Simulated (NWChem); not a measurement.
System: DMAc (C$_{4}$H$_{9}$NO); SMILES CC(=O)N(C)C

Input file for NWChem:

```
start job
memory heap 200 mb stack 900 mb global 1100 mb
geometry units angstroms noautosym nocenter noautoz
  C     -1.119230    -1.502905    -0.107331
  N      0.018502    -0.599047    -0.033648
  C      1.321658    -1.236986    -0.017544
  C     -0.208129     0.759509     0.013800
  C      1.008650     1.676694     0.090289
  O     -1.341646     1.228677    -0.004019
  H     -1.128985    -2.182539     0.755735
  H     -2.029985    -0.905772    -0.112316
  H     -1.071668    -2.109889    -1.021768
  H      2.122609    -0.501342     0.039155
  H      1.471199    -1.837374    -0.926379
  H      1.413180    -1.910758     0.846425
  H      0.635708     2.700920     0.119404
  H      1.607546     1.492809     0.989611
  H      1.665144     1.564041    -0.780113
end
basis spherical
  C library 6-31g*
  N library 6-31g*
  O library 6-31g*
  H library 6-31g*
end
dft
  xc b3lyp
  iterations 150
end
property
  shielding 12 1 2 3 4 5 6 7 8 10 11 13 14
  efieldgrad
end
task dft property
```

All runs use the structure optimised with B3LYP/6-31G* (spherical d).

GIAO values for the isolated, static molecule; σ is the absolute isotropic shielding, δ = σ(reference) − σ with the isolated reference molecule computed at the same levels (13C: tetramethylsilane, 1H: tetramethylsilane, 15N: ammonia).

Atoms are numbered as in the input.

Q: What results follow from this input? (B3LYP/6-31G* (spherical d), GIAO.) Quantities: δ C1 (ppm); δ N2 (ppm); δ C3 (ppm); δ C4 (ppm); δ C5 (ppm); δ H7 (rotor mean) (ppm); δ H13 (rotor mean) (ppm).

A: 
- δ C1 (ppm) = 31.7
- δ N2 (ppm) = 100.4
- δ C3 (ppm) = 35.9
- δ C4 (ppm) = 156.2
- δ C5 (ppm) = 21.1
- δ H7 (rotor mean) (ppm) = 2.75
- δ H13 (rotor mean) (ppm) = 1.79
